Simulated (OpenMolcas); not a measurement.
**CH5BOSi (SMILES B[SiH2]C=O), step by step**

Aim: the energy (HF/ANO-RCC-MB), then the energy (CASSCF(2,2)/ANO-RCC-VDZP), then the energy along one coordinate (CASPT2(2,2)/ANO-RCC-VDZP), then an energy scan (SC-NEVPT2(2,2)/ANO-RCC-VDZP), then the energy along one coordinate (MC-PDFT[tPBE](2,2)/ANO-RCC-VDZP) of CH5BOSi. 

The results are computed with OpenMolcas 26.06.

### 1 Starting point

CH5BOSi: 9 atoms, total charge 0, spin state singlet. SMILES: `B[SiH2]C=O`. The coordinates come from a PBE0-D4/def2-TZVP relaxation. This is one conformer, not always the lowest.

Bond lengths: B1–Si2 2.006 Å, Si2–C3 1.933 Å, C3–O4 1.202 Å, B1–H5 1.196 Å, B1–H6 1.194 Å, Si2–H7 1.484 Å, Si2–H8 1.495 Å, C3–H9 1.118 Å. Some angles: B1–Si2–C3 108.4°, Si2–C3–O4 123.6°, B1–Si2–H7 117.0°, B1–Si2–H8 106.3°, C3–Si2–H7 108.9°, C3–Si2–H8 105.6°, Si2–B1–H5 119.1°, Si2–B1–H6 123.0°, Si2–C3–H9 116.8°, O4–C3–H9 119.6°.

### 2 A single-point energy at HF/ANO-RCC-MB (DKH2) (run 1)

Input file geom.xyz:

```xyz
9

B     -0.950100     0.850000    -1.073100
Si     0.610800    -0.206000    -0.386500
C      0.330600    -0.553700     1.494500
O      1.022800    -0.098400     2.365800
H     -2.057600     0.518200    -0.767000
H     -0.828800     1.799400    -1.786900
H      1.958100     0.387600    -0.570700
H      0.542000    -1.540900    -1.055900
H     -0.539200    -1.202400     1.762900
```

Input file step1.input:

```
&GATEWAY
  Coord=geom.xyz
  Basis=ANO-RCC-MB
  Group=NoSym

&SEWARD

&SCF
  PrOrbitals=0

&LOCALISATION
  Occupied
  Freeze
  Pipek-Mezey

&LOCALISATION
  FileOrb=$Project.LocOrb
  Virtual
  Pipek-Mezey
```

The run is started by

```
export MOLCAS_MEM=1860
pymolcas step1.input > step1.log
```

Standard output:

```text
--- Start Module: gateway ---
[...]
--- Stop Module: gateway /rc=_RC_ALL_IS_WELL_ ---
[...]
      Basis functions           29
[...]
       Convergence after  14 Iterations
[...]
::    Total SCF energy                               -429.6445331481
[...]
      Total spin, S                                     0.0000000000
[...]
      Total electronic charge=   38.000000
      Total            charge=   -0.000000
[...]
      Dipole Moment (debye):
      Origin of the operator (angstrom)=    0.3613   -0.0647    0.4264
                   X= -1.4827E+00               Y= -6.6448E-01               Z= -2.0665E+00           Total=  2.6288E+00
      Quadrupole Moment (debye*angstrom):
[...]
--- Start Module: localisation ---
[...]
--- Stop Module: localisation /rc=_RC_ALL_IS_WELL_ ---
--- Start Module: localisation ---
[...]
--- Stop Module: localisation /rc=_RC_ALL_IS_WELL_ ---
[...]
```

It took 2.2 s on 1 thread of AMD EPYC 9R45 (Zen 5), shared host; peak memory 0.41 GiB.

### 3 A single-point energy at CASSCF(2,2)/ANO-RCC-VDZP (DKH2, RICD fitting) (run 2)

geom.xyz is that of step 2.

Input file step2.inp:

```
>>> EXPORT MOLCAS_PRINT=2

&GATEWAY
 COORD = geom.xyz
 BASIS = ANO-RCC-MB
 GROUP = NoSym

&SEWARD

&RASSCF
 FILEORB = $CurrDir/step1.LocOrb
 ALTER = 2
 1 12 19
 1 20 27
 SPIN = 1
 NACTEL = 2 0 0
 INACTIVE = 18
 RAS2 = 2
 ORBLISTING = Nothing
>>> COPY $Project.RunFile RUNFIL1
>>> COPY $Project.RasOrb INPORB

&GATEWAY
 COORD = geom.xyz
 BASIS = ANO-RCC-VDZP
 GROUP = NoSym
 RICD

&SEWARD
>>> COPY $Project.RunFile RUNFIL2

&EXPBAS

&RASSCF
 FILEORB = $Project.ExpOrb
 SPIN = 1
 NACTEL = 2 0 0
 INACTIVE = 18
 RAS2 = 2
 ORBLISTING = Nothing
```

The run is started by

```
export MOLCAS_MEM=1860
pymolcas step2.inp > step2.log
```

Standard output:

```text
--- Start Module: gateway ---
[...]
--- Stop Module: gateway /rc=_RC_ALL_IS_WELL_ ---
[...]
      Basis functions           29
[...]
      Number of active orbitals                  2
[...]
      Spin quantum number                      0.0
[...]
      Active orbitals                            2
[...]
      Number of CSFs                             3
[...]
      Number of root(s) required                 1
[...]
      Convergence after  8 iterations
[...]
      printout of CI-coefficients larger than  0.05 for root  1
      energy=    -429.656643
      conf/sym  11     Coeff  Weight
             1  20   0.99593 0.99187
             3  02  -0.09014 0.00813
      Natural orbitals and occupation numbers for root  1
      sym 1:   1.983748   0.016252
      ************************************************************************************************************************
      *                                                    Final results                                                     *
[...]
::    RASSCF root number  1 Total energy:   -429.65664273
[...]
      Basis functions           85
[...]
--- Start Module: expbas ---
[...]
--- Stop Module: expbas /rc=_RC_ALL_IS_WELL_ ---
--- Start Module: rasscf ---
[...]
      Convergence after 13 iterations
[...]
      Natural orbitals and occupation numbers for root  1
      sym 1:   1.983777   0.016223
      ************************************************************************************************************************
      *                                                    Final results                                                     *
[...]
::    RASSCF root number  1 Total energy:   -429.94608910
[...]
      Total electronic charge=   38.000000
      Total            charge=   -0.000000
[...]
      Dipole Moment (debye):
      Origin of the operator (angstrom)=    0.3613   -0.0647    0.4264
                   X= -1.7121E+00               Y= -4.6722E-01               Z= -2.4994E+00           Total=  3.0654E+00
      Quadrupole Moment (debye*angstrom):
[...]
--- Stop Module: rasscf /rc=_RC_ALL_IS_WELL_ ---
[...]
```

It took 5.7 s on 1 thread of AMD EPYC 9R45 (Zen 5), shared host; peak memory 0.41 GiB.

### 4 The energy along one coordinate at CASPT2(2,2)/ANO-RCC-VDZP (DKH2, RICD fitting, ipea shift 0.25 Eh, pt2 variant SS) (run 3)

Input file step3.input:

```
>>> COPY $CurrDir/step2.RasOrb $Project.RasOrb
>>> ForEach K in (1, 2, 3, 4, 5, 6, 7, 8, 9)
&gateway
coord=$CurrDir/point$K.xyz
basis=ANO-RCC-VDZP
group=NoSym
ricd
&seward
&rasscf
fileorb=$Project.RasOrb
spin=1
nactel=2 0 0
inactive=18
ras2=2
orblisting=Nothing
&caspt2
imaginary=0.2
frozen=8
>>> EndDo
```

The run is started by

```
export MOLCAS_MEM=1860
pymolcas step3.input > step3.log
```

Standard output, shortened:

```text
[...]
      Basis functions           85
[...]
      Number of active orbitals                  2
[...]
      Spin quantum number                      0.0
[...]
      Active orbitals                            2
[...]
      Number of CSFs                             3
[...]
      Number of root(s) required                 1
[...]
      Convergence after 11 iterations
[...]
      Natural orbitals and occupation numbers for root  1
      sym 1:   1.988679   0.011321
      ************************************************************************************************************************
      *                                                    Final results                                                     *
[...]
::    RASSCF root number  1 Total energy:   -429.93583137
[...]
      E2 (Variational):          -0.4863241648
[...]
::    CASPT2 Root  1     Total energy:   -430.42215553
[...]
      Convergence after 10 iterations
[...]
      Natural orbitals and occupation numbers for root  1
      sym 1:   1.983775   0.016225
      ************************************************************************************************************************
      *                                                    Final results                                                     *
[...]
      Convergence after 12 iterations
[...]
      Natural orbitals and occupation numbers for root  1
      sym 1:   1.869552   0.130448
      ************************************************************************************************************************
      *                                                    Final results                                                     *
[...]
      Convergence after 11 iterations
[...]
      Natural orbitals and occupation numbers for root  1
      sym 1:   1.744896   0.255104
      ************************************************************************************************************************
      *                                                    Final results                                                     *
[...]
      Convergence after 11 iterations
[...]
::    RASSCF root number  1 Total energy:   -429.80614076
[...]
::    CASPT2 Root  1     Total energy:   -430.28133410
[...]
      Convergence after 10 iterations
[...]
::    RASSCF root number  1 Total energy:   -429.79554330
[...]
      E2 (Variational):          -0.4737980536
[...]
::    CASPT2 Root  1     Total energy:   -430.26934135
[...]
```

Wall time 36 s (1 thread of AMD EPYC 9R45 (Zen 5), shared host); peak memory 0.085 GiB.

The scan, from its lowest point:

| H5–B1 (Å) | energy (kJ/mol) |
| --- | --- |
| 1.076 | 24.3 |
| 1.196 | 0.0 |
| 1.316 | 11.0 |
| 1.495 | 59.3 |
| 1.734 | 142.7 |
| 2.033 | 240.9 |
| 2.392 | 328.7 |
| 2.870 | 394.0 |
| 3.588 | 425.5 |

### 5 An energy scan at SC-NEVPT2(2,2)/ANO-RCC-VDZP (DKH2, RICD fitting, pt2 variant SC-NEVPT2) (run 4)

Input file step4.inp:

```
>>> COPY $CurrDir/step2.RasOrb $Project.RasOrb
>>> ForEach K in (1, 2, 3, 4, 5, 6, 7, 8, 9)

&GATEWAY
 Coord=$CurrDir/point$K.xyz
 Basis=ANO-RCC-VDZP
 Group=NoSym
 RICD

&SEWARD

&RASSCF
 FileOrb=$Project.RasOrb
 Spin=1
 Nactel=2 0 0
 Inactive=18
 Ras2=2
 OrbListing=Nothing

&CASPT2
 SC-NEVPT2
 Frozen=8
>>> EndDo
```

The run is started by

```
export MOLCAS_MEM=1860
pymolcas step4.inp > step4.log
```

Standard output, shortened:

```text
[...]
      Basis functions           85
[...]
      Number of active orbitals                  2
[...]
      Spin quantum number                      0.0
[...]
      Active orbitals                            2
[...]
      Number of CSFs                             3
[...]
      Number of root(s) required                 1
[...]
      Convergence after 11 iterations
[...]
      Natural orbitals and occupation numbers for root  1
      sym 1:   1.988679   0.011321
      ************************************************************************************************************************
      *                                                    Final results                                                     *
[...]
::    RASSCF root number  1 Total energy:   -429.93583137
[...]
      E2 (Variational):          -0.4826934043
[...]
::    SC-NEVPT2 Root  1     Total energy:   -430.41851019
[...]
      Convergence after 10 iterations
[...]
      Natural orbitals and occupation numbers for root  1
      sym 1:   1.983775   0.016225
      ************************************************************************************************************************
      *                                                    Final results                                                     *
[...]
      Convergence after 12 iterations
[...]
      Natural orbitals and occupation numbers for root  1
      sym 1:   1.869552   0.130448
      ************************************************************************************************************************
      *                                                    Final results                                                     *
[...]
      Convergence after 11 iterations
[...]
      Natural orbitals and occupation numbers for root  1
      sym 1:   1.744896   0.255104
      ************************************************************************************************************************
      *                                                    Final results                                                     *
[...]
      Convergence after 11 iterations
[...]
::    RASSCF root number  1 Total energy:   -429.80614076
[...]
::    SC-NEVPT2 Root  1     Total energy:   -430.27957290
[...]
      Convergence after 10 iterations
[...]
::    RASSCF root number  1 Total energy:   -429.79554330
[...]
      E2 (Variational):          -0.4723946932
[...]
::    SC-NEVPT2 Root  1     Total energy:   -430.26793799
[...]
```

It took 35 s on 1 thread of AMD EPYC 9R45 (Zen 5), shared host; peak memory 0.085 GiB.

The scan, from its lowest point:

| H5–B1 (Å) | energy (kJ/mol) |
| --- | --- |
| 1.076 | 25.2 |
| 1.196 | 0.0 |
| 1.316 | 10.3 |
| 1.495 | 57.7 |
| 1.734 | 140.3 |
| 2.033 | 237.8 |
| 2.392 | 325.2 |
| 2.870 | 389.9 |
| 3.588 | 420.5 |

### 6 The energy along one coordinate at MC-PDFT[tPBE](2,2)/ANO-RCC-VDZP (DKH2, RICD fitting) (run 5)

Input file step5.inp:

```
>>> COPY $CurrDir/step2.RasOrb $Project.RasOrb
>>> ForEach K in (1, 2, 3, 4, 5, 6, 7, 8, 9)
&GATEWAY
Coord=$CurrDir/point$K.xyz
Basis=ANO-RCC-VDZP
Group=NoSym
RICD
&SEWARD
&RASSCF
FileOrb=$Project.RasOrb
Spin=1
Nactel=2 0 0
Inactive=18
Ras2=2
OrbListing=Nothing
&MCPDFT
KSDFT=T:PBE
>>> EndDo
```

The run is started by

```
export MOLCAS_MEM=1860
pymolcas step5.inp > step5.log
```

Standard output, shortened:

```text
--- Start Module: gateway ---
[...]
      Basis functions           85
[...]
      Number of active orbitals                  2
[...]
      Spin quantum number                      0.0
[...]
      Active orbitals                            2
[...]
      Number of CSFs                             3
[...]
      Number of root(s) required                 1
[...]
      Convergence after 11 iterations
[...]
      Natural orbitals and occupation numbers for root  1
      sym 1:   1.988679   0.011321
      ************************************************************************************************************************
      *                                                    Final results                                                     *
[...]
::    RASSCF root number  1 Total energy:   -429.93583137
[...]
::    MCPDFT root number  1 Total energy:   -430.97579065
[...]
      Convergence after 10 iterations
[...]
      Natural orbitals and occupation numbers for root  1
      sym 1:   1.983775   0.016225
      ************************************************************************************************************************
      *                                                    Final results                                                     *
[...]
      Convergence after 12 iterations
[...]
      Natural orbitals and occupation numbers for root  1
      sym 1:   1.869552   0.130448
      ************************************************************************************************************************
      *                                                    Final results                                                     *
[...]
      Convergence after 11 iterations
[...]
      Natural orbitals and occupation numbers for root  1
      sym 1:   1.744896   0.255104
      ************************************************************************************************************************
      *                                                    Final results                                                     *
[...]
      Convergence after 11 iterations
[...]
::    RASSCF root number  1 Total energy:   -429.80614076
[...]
::    MCPDFT root number  1 Total energy:   -430.82809967
[...]
      Convergence after 10 iterations
[...]
::    RASSCF root number  1 Total energy:   -429.79554330
[...]
      Total electronic charge=   38.000000
      Total            charge=   -0.000000
[...]
::    MCPDFT root number  1 Total energy:   -430.81496417
[...]
```

Wall time 40 s (1 thread of AMD EPYC 9R45 (Zen 5), shared host); peak memory 0.085 GiB.

The scan, from its lowest point:

| H5–B1 (Å) | energy (kJ/mol) |
| --- | --- |
| 1.076 | 23.9 |
| 1.196 | 0.0 |
| 1.316 | 10.9 |
| 1.495 | 58.7 |
| 1.734 | 142.4 |
| 2.033 | 243.3 |
| 2.392 | 337.6 |
| 2.870 | 411.7 |
| 3.588 | 446.1 |

### 7 Summary of results

| quantity | value |
| --- | --- |
| run 1, HF/ANO-RCC-MB: total energy | -429.64453 Eh |
| run 1, HF/ANO-RCC-MB: dipole moment | 2.63 D |
| run 1, HF/ANO-RCC-MB: HOMO energy | -11.57 eV |
| run 1, HF/ANO-RCC-MB: LUMO energy | 0.65 eV |
| run 1, HF/ANO-RCC-MB: HOMO–LUMO gap | 12.23 eV |
| run 2, CASSCF(2,2)/ANO-RCC-VDZP: total energy | -429.94609 Eh |
| run 2, CASSCF(2,2)/ANO-RCC-VDZP: dipole moment (CASSCF density) | 3.07 D |
| run 3, CASPT2(2,2)/ANO-RCC-VDZP: lowest energy of the scan | -430.43141 Eh |
| run 4, SC-NEVPT2(2,2)/ANO-RCC-VDZP: lowest energy of the scan | -430.42809 Eh |
| run 5, MC-PDFT[tPBE](2,2)/ANO-RCC-VDZP: lowest energy of the scan | -430.98489 Eh |
